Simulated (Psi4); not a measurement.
**UPBE0/def2-TZVP (core potential, ints tolerance 1e-06, sweep point 3) run of InHBr (SMILES [Br][InH])**

What is the vertical doublet–quartet gap of InHBr at UPBE0/def2-TZVP (core potential, ints tolerance 1e-06, sweep point 3)? Input form: a Python script.

The results are computed with Psi4 1.11.

4 further runs of the same task are left out: 4 set aside as unsound or not needed.

## (1) The system as given

InHBr has 3 atoms, charge 0, and is taken as a doublet. As SMILES, `[Br][InH]`. The shape is that of a PBE0-D4/def2-TZVP optimisation.

Bond lengths: Br1–In2 2.511 Å, In2–H3 1.772 Å. Angles: Br1–In2–H3 115.9°.

## (2) A single-point energy at UPBE0/def2-TZVP (core potential, ints tolerance 1e-06, sweep point 3)

The input, brhin.py:

```python
import psi4

psi4.set_memory(1600000000)
psi4.set_num_threads(1)
psi4.set_output_file('run.log', False)

geom = psi4.geometry("""
0 2
Br     1.752400    -0.309300     0.917000
In    -0.424600    -0.617800    -0.295300
H     -1.338700     0.862200    -0.635000
units angstrom
symmetry c1
""")

psi4.set_options({
    'basis': 'def2-TZVP',
    'reference': 'uks',
    'puream': True,
    'scf_type': 'direct',
    'dft_radial_points': 99,
    'dft_spherical_points': 590,
    'ints_tolerance': 1e-06,
    'maxiter': 150,
})

E = psi4.energy('pbe0', molecule=geom)
print('E =', round(E, 9))
for k, v in sorted(psi4.core.scalar_variables().items()):
    print(f'{k:45s} {v:18.10f}')
```

Run with:

```bash
$ python brhin.py
```

run.log:

```text
[...]
    !!!  WARNING: ECP capability is in beta. Please check occupations closely.  !!!
[...]
  Running in c1 symmetry.
[...]
  Nuclear repulsion =  166.249835763362228
[...]
  Multiplicity = 2
[...]
  Nalpha       = 29
  Nbeta        = 28
[...]
    Number of basis functions: 104
[...]
   @DF-UKS iter   1: -2764.16472925517292   -1.94848e+00   1.53949e-02 ADIIS/DIIS
[...]
   @UKS iter  11: -2764.61441331491369   -6.75564e-08   3.42353e-07 DIIS
[...]
   @S^2 Observed:                7.565996944E-01
[...]
    Orbital Energies [Eh]
    ---------------------
    Alpha Occupied:
       1A   -483.235063     2A    -62.635272     3A    -56.407828
       4A    -56.406121     5A    -56.405944     6A     -8.754304
       7A     -6.561578     8A     -6.556386     9A     -6.555778
      10A     -4.739944    11A     -3.138184    12A     -3.132348
      13A     -3.128978    14A     -2.647655    15A     -2.646318
      16A     -2.645803    17A     -2.641751    18A     -2.641733
      19A     -0.816369    20A     -0.807349    21A     -0.805828
      22A     -0.803070    23A     -0.800813    24A     -0.750682
      25A     -0.439507    26A     -0.340507    27A     -0.302228
      28A     -0.300944    29A     -0.229759
    Alpha Virtual:
[...]
  @UKS Final Energy: -2764.61441331491369
   => Energetics <=
    Nuclear Repulsion Energy =            166.2498357633622277
    One-Electron Energy =               -4250.4639466506177996
    Two-Electron Energy =                1401.2936994398180559
    DFT Exchange-Correlation Energy =     -81.6940018674763309
    Empirical Dispersion Energy =           0.0000000000000000
    VV10 Nonlocal Energy =                  0.0000000000000000
    Total Energy =                      -2764.6144133149141453
[...]
 Multipole Moments:
 ------------------------------------------------------------------------------------
     Multipole            Electronic (a.u.)      Nuclear  (a.u.)        Total (a.u.)
 ------------------------------------------------------------------------------------
 L = 1.  Multiply by 2.5417464519 to convert [e a0] to [Debye]
 Dipole X            :        -55.8378943           54.7982429           -1.0396514
 Dipole Y            :         -9.2235987            8.9543509           -0.2692478
 Dipole Z            :          0.0000010            0.0000000            0.0000010
 Magnitude           :                                                    1.0739504
[...]
```

On the terminal:

```text
E = -2764.614413315
CURRENT ENERGY                                  -2764.6144133149
CURRENT REFERENCE ENERGY                        -2764.6144133149
DD SOLVATION ENERGY                                 0.0000000000
DFT FUNCTIONAL TOTAL ENERGY                     -2764.6144133149
DFT TOTAL ENERGY                                -2764.6144133149
DFT VV10 ENERGY                                     0.0000000000
DFT XC ENERGY                                     -81.6940018675
GRID ELECTRONS ALPHA                               28.9999997111
GRID ELECTRONS BETA                                27.9999997192
GRID ELECTRONS TOTAL                               56.9999994303
NUCLEAR REPULSION ENERGY                          166.2498357634
ONE-ELECTRON ENERGY                             -4250.4639466506
PCM POLARIZATION ENERGY                             0.0000000000
PE ENERGY                                           0.0000000000
SCF ITERATION ENERGY                            -2764.6144133149
SCF ITERATIONS                                     11.0000000000
SCF TOTAL ENERGY                                -2764.6144133149
TWO-ELECTRON ENERGY                              1401.2936994398
XC GRID RADIAL POINTS                              99.0000000000
XC GRID SPHERICAL POINTS                          590.0000000000
XC GRID TOTAL POINTS                           167392.0000000000
```

Wall time 8.4 s (1 thread of AMD EPYC 9R45 (Zen 5), shared host); peak memory 0.65 GiB.

## (3) The quartet

The input, run.py:

```python
import psi4

psi4.set_memory('1600 MB')
psi4.set_num_threads(1)
psi4.set_output_file('output.dat', False)

molecule = psi4.geometry("""
0 4
Br     1.752400    -0.309300     0.917000
In    -0.424600    -0.617800    -0.295300
H     -1.338700     0.862200    -0.635000
symmetry c1
""")

psi4.set_options({
    'basis': 'def2-TZVP',
    'reference': 'uks',
    'puream': True,
    'scf_type': 'direct',
    'dft_radial_points': 99,
    'dft_spherical_points': 590,
    'ints_tolerance': 1e-06,
    'maxiter': 150,
})

result = psi4.energy('pbe0')
print('E =', round(result, 9))
```

Run with:

```bash
$ python run.py
```

output.dat:

```text
[...]
    !!!  WARNING: ECP capability is in beta. Please check occupations closely.  !!!
[...]
  Running in c1 symmetry.
[...]
  Nuclear repulsion =  166.249835763362228
[...]
  Multiplicity = 4
[...]
  Nalpha       = 30
  Nbeta        = 27
[...]
    Number of basis functions: 104
[...]
   @DF-UKS iter   1: -2764.03451846467624   -1.81827e+00   1.44777e-02 ADIIS/DIIS
[...]
   @UKS iter  18: -2764.44358492444235   -6.41817e-08   4.19443e-07 DIIS
[...]
   @S^2 Observed:                3.763546477E+00
[...]
    Orbital Energies [Eh]
    ---------------------
    Alpha Occupied:
       1A   -483.311764     2A    -62.710930     3A    -56.486287
       4A    -56.481393     5A    -56.480556     6A     -8.830481
       7A     -6.644447     8A     -6.630491     9A     -6.627898
      10A     -4.727499    11A     -3.123560    12A     -3.121938
      13A     -3.115978    14A     -2.728440    15A     -2.725634
      16A     -2.723516    17A     -2.713135    18A     -2.713051
      19A     -0.851073    20A     -0.801436    21A     -0.790825
      22A     -0.789454    23A     -0.786796    24A     -0.783106
      25A     -0.477934    26A     -0.398689    27A     -0.375837
      28A     -0.359226    29A     -0.246244    30A     -0.142094
    Alpha Virtual:
[...]
  @UKS Final Energy: -2764.44358492444235
   => Energetics <=
    Nuclear Repulsion Energy =            166.2498357633622277
    One-Electron Energy =               -4248.0366696789915295
    Two-Electron Energy =                1398.9944798738354166
    DFT Exchange-Correlation Energy =     -81.6512308826485196
    Empirical Dispersion Energy =           0.0000000000000000
    VV10 Nonlocal Energy =                  0.0000000000000000
    Total Energy =                      -2764.4435849244428027
[...]
 Multipole Moments:
 ------------------------------------------------------------------------------------
     Multipole            Electronic (a.u.)      Nuclear  (a.u.)        Total (a.u.)
 ------------------------------------------------------------------------------------
 L = 1.  Multiply by 2.5417464519 to convert [e a0] to [Debye]
 Dipole X            :        -54.6137479           54.7982429            0.1844950
 Dipole Y            :         -8.8381434            8.9543509            0.1162076
 Dipole Z            :          0.0005800            0.0000000            0.0005800
 Magnitude           :                                                    0.2180434
[...]
```

Standard output:

```text
E = -2764.443584924
```

Run time: 11 s. Hardware: 1 thread of AMD EPYC 9R45 (Zen 5), shared host; peak memory 0.65 GiB.

## (4) Outcome

Level: UPBE0/def2-TZVP (core potential, ints tolerance 1e-06, sweep point 3).

```
                                        quantity           value
                           doublet: total energy  -2764.61441 Eh
                          doublet: dipole moment          2.73 D
     doublet: HOMO energy (highest over α and β)        -6.25 eV
      doublet: LUMO energy (lowest over α and β)        -3.45 eV
                                   doublet: ⟨S²⟩           0.757
                           quartet: total energy  -2764.44358 Eh
                          quartet: dipole moment          0.55 D
     quartet: HOMO energy (highest over α and β)        -3.87 eV
                                   quartet: ⟨S²⟩           3.764
vertical energy of the quartet above the doublet        4.648 eV
```

In words: At this shape the quartet lies 4.65 eV (107 kcal/mol) above the doublet.
